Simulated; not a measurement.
# YRu3: one candidate structure

Where does YRu3 go from the start given, A15 type (Pm-3n, No. 223)?

Method: DFT PBE, scalar-relativistic, plane waves, PAW.

## (1) The starting structure

The structure is cubic, space group Pm-3n (No. 223). Conventional cell: a = 5.143 Å, b = 5.143 Å, c = 5.143 Å, α = 90.00°, β = 90.00°, γ = 90.00°. Y (site symmetry m-3) has 12 Ru at 2.87 Å as nearest neighbours. Around Ru (site symmetry -4m2) lie 2 Ru at 2.57 Å and 4 Y at 2.87 Å.

As a file:

```cif
data_structure
_symmetry_space_group_name_H-M 'P 1'
_symmetry_Int_Tables_number 1
_cell_length_a 5.1427
_cell_length_b 5.1427
_cell_length_c 5.1427
_cell_angle_alpha 90.000
_cell_angle_beta 90.000
_cell_angle_gamma 90.000
_cell_volume 136.01
loop_
_atom_site_label
_atom_site_type_symbol
_atom_site_fract_x
_atom_site_fract_y
_atom_site_fract_z
_atom_site_occupancy
Y1 Y 0.00000 0.00000 0.00000 1
Y2 Y 0.50000 0.50000 0.50000 1
Ru1 Ru 0.00000 0.50000 0.25000 1
Ru2 Ru 0.00000 0.50000 0.75000 1
Ru3 Ru 0.25000 0.00000 0.50000 1
Ru4 Ru 0.75000 0.00000 0.50000 1
Ru5 Ru 0.50000 0.75000 0.00000 1
Ru6 Ru 0.50000 0.25000 0.00000 1
```

## (2) A first look at the start

input.yaml reads:

```yaml
crystal:
  lattice:
    - [5.1426510753, 0.0, 0.0]
    - [0.0, 5.1426510753, 0.0]
    - [0.0, 0.0, 5.1426510753]
  atoms:
    - { symbol: "Y", position: [0.0, 0.0, 0.0] }
    - { symbol: "Y", position: [0.5, 0.5, 0.5] }
    - { symbol: Ru, position: [0.0, 0.5, 0.25] }
    - { symbol: Ru, position: [0.0, 0.5, 0.75] }
    - { symbol: Ru, position: [0.25, 0.0, 0.5] }
    - { symbol: Ru, position: [0.75, 0.0, 0.5] }
    - { symbol: Ru, position: [0.5, 0.75, 0.0] }
    - { symbol: Ru, position: [0.5, 0.25, 0.0] }
basis:
  ecutwfc: 420
kpoints:
  mp_grid: { grid: [4, 4, 4] }
hamiltonian:
  xc: pbe
scf:
  occupations: { method: gaussian, width: 0.1 }
  lower_state_search: "off"
output:
  forces: true
  stress: true
  eigenvalues: true
```

Command:

```bash
dft run input.yaml --threads 1 --pin off --max-ram 2560MiB --backend cpu --events-out ev --progress --plain --runs-dir out
```

Log (excerpt; [...] marks lines left out):

```text
[...]
SCF converged after 6 iterations
Free energy (F): -42965.955764 eV
[...]
E sigma→0 (E₀):  -42965.912438 eV
Entropy (-TS):   -0.086652 eV (-10.831 meV/atom)
Fermi energy:    18.184278 eV
[...]
--- Forces (eV/Å), atoms counted from 1 ---
  atom   1  Y     -0.00000000     0.00000000     0.00000000
  atom   2  Y      0.00000000    -0.00000000    -0.00000000
  atom   3  Ru     0.00000000     0.00000000     0.00000000
  atom   4  Ru     0.00000000     0.00000000     0.00000000
  atom   5  Ru     0.00000000     0.00000000     0.00000000
  atom   6  Ru    -0.00000000    -0.00000000     0.00000000
  atom   7  Ru     0.00000000    -0.00000000     0.00000000
  atom   8  Ru    -0.00000000     0.00000000     0.00000000
[...]
--- Stress (GPa, compression-positive) ---
       -0.364666       0.000000       0.000000
        0.000000      -0.364666       0.000000
        0.000000       0.000000      -0.364666
  P = ⅓ Tr σ = -0.3647 GPa (-3.647 kbar)
--- Band table (eV; the first three rows and the last of 10) ---
[...]
```

It took 5.2 s on 1 thread of Arm Neoverse V1, shared host; peak memory 0.41 GiB.

Read-out: pressure -0.4 GPa, largest force 0.00 eV/Å, gap on this mesh none (metal). By this gap the next run takes a mesh of 8×8×8.

## (3) Full relaxation

input.yaml: that of step 2 with these lines changed.

```diff
@@ -17,3 +17,3 @@
 kpoints:
-  mp_grid: { grid: [4, 4, 4] }
+  mp_grid: { grid: [8, 8, 8] }
 hamiltonian:
@@ -22,3 +22,2 @@
   occupations: { method: gaussian, width: 0.1 }
-  lower_state_search: "off"
 output:
@@ -27 +26,6 @@
   eigenvalues: true
+relax:
+  adjacent_minimum: "off"
+  f_tol: 0.01
+  max_steps: 80
+  cell: { stress_tol: 0.05 }
```

Command:

```bash
dft run input.yaml --threads 1 --pin off --max-ram 2560MiB --backend cpu --events-out ev --progress --plain --runs-dir out
```

Log (excerpt; [...] marks lines left out):

```text
Warning: RAYON_NUM_THREADS=1 ignored (pool sized by the plan → 1); use --threads N
[...]
Pseudopotentials: kind: paw
Pseudopotential: Y, paw, valence charge 11, recommended cutoff 420 eV (normal), Y.paw
Pseudopotential: Ru, paw, valence charge 16, recommended cutoff 420 eV (normal), Ru.paw
Functional definition: PBE
[...]
Crystal: 8 atoms, lattice volume = 136.007 Å³
Basis set: ecut = 420 eV, 2601 PW (Γ), exchange–correlation on 72×72×72 points (8 copies of the dense FFT grid, shifted against one another)
Bands: 71, of which v1, the nominal top of the filled ones, is band 59 counted from 1 (58 counted from 0)
Symmetry: 48 space group operations
Space group: Pm-3n (ITA 223), of the structure as read, at distance tolerance 5.1e-5 Å
k-points: 35 of 512
[...]
SCF iter   1: F=—  HF=-42965.883814 eV  |F-HF|=—  |Δ(HF+E_count)|=         —  Δρ=7.89e-3  dr2=3.72e-2  ethr=1.77e-3  ⟨swp⟩=4.8  Hψ=7832  notcnv=0
[...]
        0.000000       0.000000      -0.000548
  P = ⅓ Tr σ = -0.0005 GPa (-0.005 kbar)
--- Band table (eV; the first three rows and the last of 35) ---
[...]
--- Relaxed structure (3 steps of the walk, 2 accepted, 1 SCFs on fresh bases) ---
  F+E_penalty+E_count = -42965.88231909 eV   max|allowed force component| = 2.530e-17 eV/Å   (the final SCF, on the basis selected at the relaxed cell)
  cell:  # Å, volume = 136.1636 Å³
    - [5.144624523443691, -6.419766481290786e-35, 0.0]
    - [-6.419766481290786e-35, 5.144624523443691, 0.0]
    - [0.0, 0.0, 5.144624523443691]
  atoms:
    - { symbol: Y, position: [-1.0605996222477984e-35, 9.265008194348579e-37, -2.925792061373238e-37] }
    - { symbol: Y, position: [0.5, 0.5, 0.5] }
    - { symbol: Ru, position: [3.632858476205103e-36, 0.5, 0.25] }
    - { symbol: Ru, position: [2.2674888475642596e-36, 0.5, 0.75] }
    - { symbol: Ru, position: [0.25, -3.7547664787623205e-36, 0.5] }
    - { symbol: Ru, position: [0.75, 3.0574527041350326e-35, 0.5] }
    - { symbol: Ru, position: [0.5, 0.75, 4.876320102288727e-37] }
    - { symbol: Ru, position: [0.5, 0.25, 8.777376184119707e-37] }
```

Wall time 82 s (1 thread of Arm Neoverse V1, shared host); peak memory 0.55 GiB.

Step by step:

```csv
step,E - E(step 1) (eV/cell),largest force component (eV/Å),pressure (GPa),volume (Å³)
1,0.0000,0.0000,0.19,136.01
2,0.0003,0.0000,-0.35,136.45
3,0.0000,0.0000,0.00,136.16
4,-0.0001,0.0000,0.00,136.16
```

Step 1 is the start. Step 4 repeats the geometry before it on a plane-wave basis chosen anew for that cell, so its energy need not be comparable with the rows above. Step 2 was tried and not accepted.

|  | before | after | change |
| --- | --- | --- | --- |
| a (Å) | 5.143 | 5.145 | 0.0 % |
| b (Å) | 5.143 | 5.145 | 0.0 % |
| c (Å) | 5.143 | 5.145 | 0.0 % |
| volume (Å³/atom) | 17.00 | 17.02 | +0.1 % |
| shortest distance (Å) | 2.571 | 2.572 | 0.0 % |
| space group (0.01 Å) | Pm-3n | Pm-3n | same |

The run keeps the 48 symmetry operations of the start, so it could not have lowered the symmetry.

## (4) Stability test: the unmoved cell on a coarse mesh

input.yaml: that of step 3 with these lines changed.

```diff
@@ -2,5 +2,5 @@
   lattice:
-    - [5.1426510753, 0.0, 0.0]
-    - [0.0, 5.1426510753, 0.0]
-    - [0.0, 0.0, 5.1426510753]
+    - [5.1446245234, 0.0, 0.0]
+    - [0.0, 5.1446245234, 0.0]
+    - [0.0, 0.0, 5.1446245234]
   atoms:
@@ -17,3 +17,3 @@
 kpoints:
-  mp_grid: { grid: [8, 8, 8] }
+  mp_grid: { grid: [6, 6, 6] }
 hamiltonian:
@@ -26,6 +26 @@
   eigenvalues: true
-relax:
-  adjacent_minimum: "off"
-  f_tol: 0.01
-  max_steps: 80
-  cell: { stress_tol: 0.05 }
```

Command:

```bash
dft run input.yaml --threads 1 --pin off --max-ram 2560MiB --backend cpu --events-out ev --progress --plain --runs-dir out
```

Log (excerpt; [...] marks lines left out):

```text
[...]
SCF converged after 6 iterations
Free energy (F): -42965.815297 eV
[...]
E sigma→0 (E₀):  -42965.769605 eV
Entropy (-TS):   -0.091384 eV (-11.423 meV/atom)
Fermi energy:    18.107286 eV
[...]
--- Forces (eV/Å), atoms counted from 1 ---
  atom   1  Y     -0.00000000     0.00000000    -0.00000000
  atom   2  Y      0.00000000    -0.00000000     0.00000000
  atom   3  Ru    -0.00000000     0.00000000    -0.00000000
  atom   4  Ru    -0.00000000     0.00000000    -0.00000000
  atom   5  Ru    -0.00000000    -0.00000000    -0.00000000
  atom   6  Ru     0.00000000     0.00000000    -0.00000000
  atom   7  Ru     0.00000000     0.00000000     0.00000000
  atom   8  Ru    -0.00000000     0.00000000     0.00000000
[...]
--- Stress (GPa, compression-positive) ---
        0.075419       0.000000       0.000000
        0.000000       0.075419       0.000000
        0.000000       0.000000       0.075419
  P = ⅓ Tr σ = 0.0754 GPa (0.754 kbar)
--- Band table (eV; the first three rows and the last of 20) ---
[...]
```

It took 9.7 s on 1 thread of Arm Neoverse V1, shared host; peak memory 0.45 GiB.

(Continued in part 2 of 2.)
